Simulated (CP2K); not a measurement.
# CuNH4S (SMILES [NH3+][Cu-][SH]): GFN2-xTB

Aim: the energy change on altering one bond length of CuNH4S at GFN2-xTB, from 2 runs. 

The results are computed with CP2K 2026.2.

2 further runs of the same task are left out: 1 that didn't finish, 1 set aside as unsound or not needed.

## 1. Starting point

CuNH4S: 7 atoms, total charge 0, spin state singlet. SMILES: `[NH3+][Cu-][SH]`. Geometry: a GFN2-xTB relaxation, a rough one for these elements and not checked as a minimum. This is one conformer, not always the lowest.

Bond lengths: N1–Cu2 1.922 Å, Cu2–S3 2.155 Å, N1–H4 1.017 Å, N1–H5 1.017 Å, N1–H6 1.017 Å, S3–H7 1.322 Å. Angles: N1–Cu2–S3 176.4°, Cu2–N1–H4 109.5°, Cu2–N1–H5 110.2°, Cu2–N1–H6 108.8°, Cu2–S3–H7 96.4°, H4–N1–H5 109.5°, H4–N1–H6 109.4°, H5–N1–H6 109.5°.

## 2. A single-point energy at GFN2-xTB

qs.inp reads:

```
&GLOBAL
  PROJECT qs
  RUN_TYPE ENERGY
  PRINT_LEVEL MEDIUM
&END GLOBAL

&FORCE_EVAL
  METHOD QS
  &DFT
    &QS
      METHOD XTB
      EPS_DEFAULT 1.0E-10
      &XTB
        GFN_TYPE TBLITE
        &TBLITE
          METHOD GFN2
        &END TBLITE
        CHECK_ATOMIC_CHARGES F
      &END XTB
    &END QS
    &POISSON
      PERIODIC NONE
      POISSON_SOLVER ANALYTIC
    &END POISSON
    &SCF
      SCF_GUESS ATOMIC
      EPS_SCF 1.0E-07
      MAX_SCF 150
      ADDED_MOS 8
      &DIAGONALIZATION
        ALGORITHM STANDARD
      &END DIAGONALIZATION
      &MIXING
        METHOD DIRECT_P_MIXING
        ALPHA 0.4
      &END MIXING
    &END SCF
    ! extra output
    &PRINT
      &MOMENTS
        PERIODIC F
        REFERENCE COM
        MAX_MOMENT 1
      &END MOMENTS
      &MO ON
        ENERGIES T
        OCCUPATION_NUMBERS T
        NDIGITS 6
        &EACH
          QS_SCF 0
        &END EACH
        ADD_LAST NUMERIC
      &END MO
      &HIRSHFELD OFF
      &END HIRSHFELD
    &END PRINT
  &END DFT
  &SUBSYS
    &CELL
      ABC 12.5 10.8 11.2
      PERIODIC NONE
    &END CELL
    &COORD
      N     -1.052760     0.580980    -0.577280
      Cu     0.368130    -0.222540     0.437890
      S      1.890880    -1.096010     1.687470
      H     -1.777930    -0.110280    -0.751210
      H     -0.696570     0.930610    -1.463160
      H     -1.442700     1.351970    -0.040980
      H      2.710950    -1.434720     0.707270
    &END COORD
    &TOPOLOGY
      &CENTER_COORDINATES
      &END CENTER_COORDINATES
    &END TOPOLOGY
  &END SUBSYS
&END FORCE_EVAL
```

Command:

```bash
$ OMP_NUM_THREADS=1 cp2k.psmp -i qs.inp -o qs.out
```

Output:

```text
CP2K| version string:                                       CP2K version 2026.2
[...]
 GLOBAL| Method name                                                        CP2K
[...]
 GLOBAL| Run type                                                         ENERGY
[...]
                             - Atoms:                                          7
[...]
                             - Spherical basis functions:                     26
[...]
 Number of electrons:                                                         26
[...]
  *** SCF run converged in    15 steps ***
[...]
  Fermi energy:                                                -0.14892185672242
[...]
 TB_DIPOLE| Moment [Debye]         -5.27054181       3.09682298      -5.22619336
 TB_DIPOLE| Derivative [a.u.]       0.00000000       0.00000000       0.00000000
[...]
 ENERGY| Total FORCE_EVAL ( QS ) energy [hartree]            -12.108884828027232
[...]
```

It took 0.99 s on 1 thread of Intel Xeon Platinum 8488C (Sapphire Rapids), shared host; peak memory 0.19 GiB.

## 3. The distorted shape

qs.inp reads:

```
&GLOBAL
   PROJECT qs
   RUN_TYPE ENERGY
   PRINT_LEVEL MEDIUM
&END GLOBAL

&FORCE_EVAL
   METHOD Quickstep
   &DFT
      &QS
         METHOD XTB
         EPS_DEFAULT 1.0E-10
         &XTB
            GFN_TYPE TBLITE
            &TBLITE
               METHOD GFN2
            &END TBLITE
            CHECK_ATOMIC_CHARGES F
         &END XTB
      &END QS
      &POISSON
         PERIODIC NONE
         POISSON_SOLVER ANALYTIC
      &END POISSON
      &SCF
         SCF_GUESS ATOMIC
         EPS_SCF 1.0E-07
         MAX_SCF 150
         ADDED_MOS 8
         &DIAGONALIZATION
            ALGORITHM STANDARD
         &END DIAGONALIZATION
         &MIXING
            METHOD DIRECT_P_MIXING
            ALPHA 0.4
         &END MIXING
      &END SCF
      &PRINT
         &MOMENTS
            PERIODIC F
            REFERENCE COM
            MAX_MOMENT 1
         &END MOMENTS
         &MO ON
            ENERGIES T
            OCCUPATION_NUMBERS T
            NDIGITS 6
            &EACH
               QS_SCF 0
            &END EACH
            ADD_LAST NUMERIC
         &END MO
         &HIRSHFELD OFF
         &END HIRSHFELD
      &END PRINT
   &END DFT
   &SUBSYS
      &CELL
         ABC 12.7 10.8 11.2
         PERIODIC NONE
      &END CELL
      &COORD
         N     -0.798975     0.822898    -0.516410
         Cu     0.621915     0.019378     0.498760
         S      2.144665    -0.854092     1.748340
         H     -1.777930    -0.110280    -0.751210
         H     -0.442785     1.172528    -1.402290
         H     -1.188915     1.593888     0.019890
         H      2.964735    -1.192802     0.768140
      &END COORD
      &TOPOLOGY
         &CENTER_COORDINATES
         &END CENTER_COORDINATES
      &END TOPOLOGY
   &END SUBSYS
&END FORCE_EVAL
```

Command:

```bash
$ OMP_NUM_THREADS=1 cp2k.psmp qs.inp > qs.out
```

Output:

```text
CP2K| version string:                                       CP2K version 2026.2
[...]
 GLOBAL| Method name                                                        CP2K
[...]
 GLOBAL| Run type                                                         ENERGY
[...]
                             - Atoms:                                          7
[...]
                             - Spherical basis functions:                     26
[...]
 Number of electrons:                                                         26
[...]
  *** SCF run converged in    17 steps ***
[...]
  Fermi energy:                                                -0.29635389172309
[...]
 TB_DIPOLE| Moment [Debye]         -5.08814852       2.78784729      -5.03136884
 TB_DIPOLE| Derivative [a.u.]       0.00000000       0.00000000       0.00000000
[...]
 ENERGY| Total FORCE_EVAL ( QS ) energy [hartree]            -12.065352540149499
[...]
```

Wall time 1.1 s (1 thread of Intel Xeon Platinum 8488C (Sapphire Rapids), shared host); peak memory 0.18 GiB.

## 4. Summary of results

At GFN2-xTB:

```
                                                         quantity         value
                                        first shape: total energy  -12.10888 Eh
           first shape: dipole moment (from atomic charges alone)        8.04 D
                                         first shape: HOMO energy      -8.83 eV
                                         first shape: LUMO energy      -3.16 eV
                                       first shape: HOMO–LUMO gap       5.67 eV
                                    distorted shape: total energy  -12.06535 Eh
       distorted shape: dipole moment (from atomic charges alone)        7.68 D
                                     distorted shape: HOMO energy      -8.92 eV
                                     distorted shape: LUMO energy      -7.22 eV
                                   distorted shape: HOMO–LUMO gap       1.70 eV
energy change with the N1–H4 bond stretched from 1.017 to 1.373 Å      1.185 eV
```

In words: With the N1–H4 bond stretched from 1.017 to 1.373 Å the energy rises by 1.18 eV (27 kcal/mol). The dipole (first shape) comes from point charges on the atoms alone, without atomic dipoles, so it is partial. The dipole (distorted shape) comes from point charges on the atoms alone, without atomic dipoles, so it is partial.
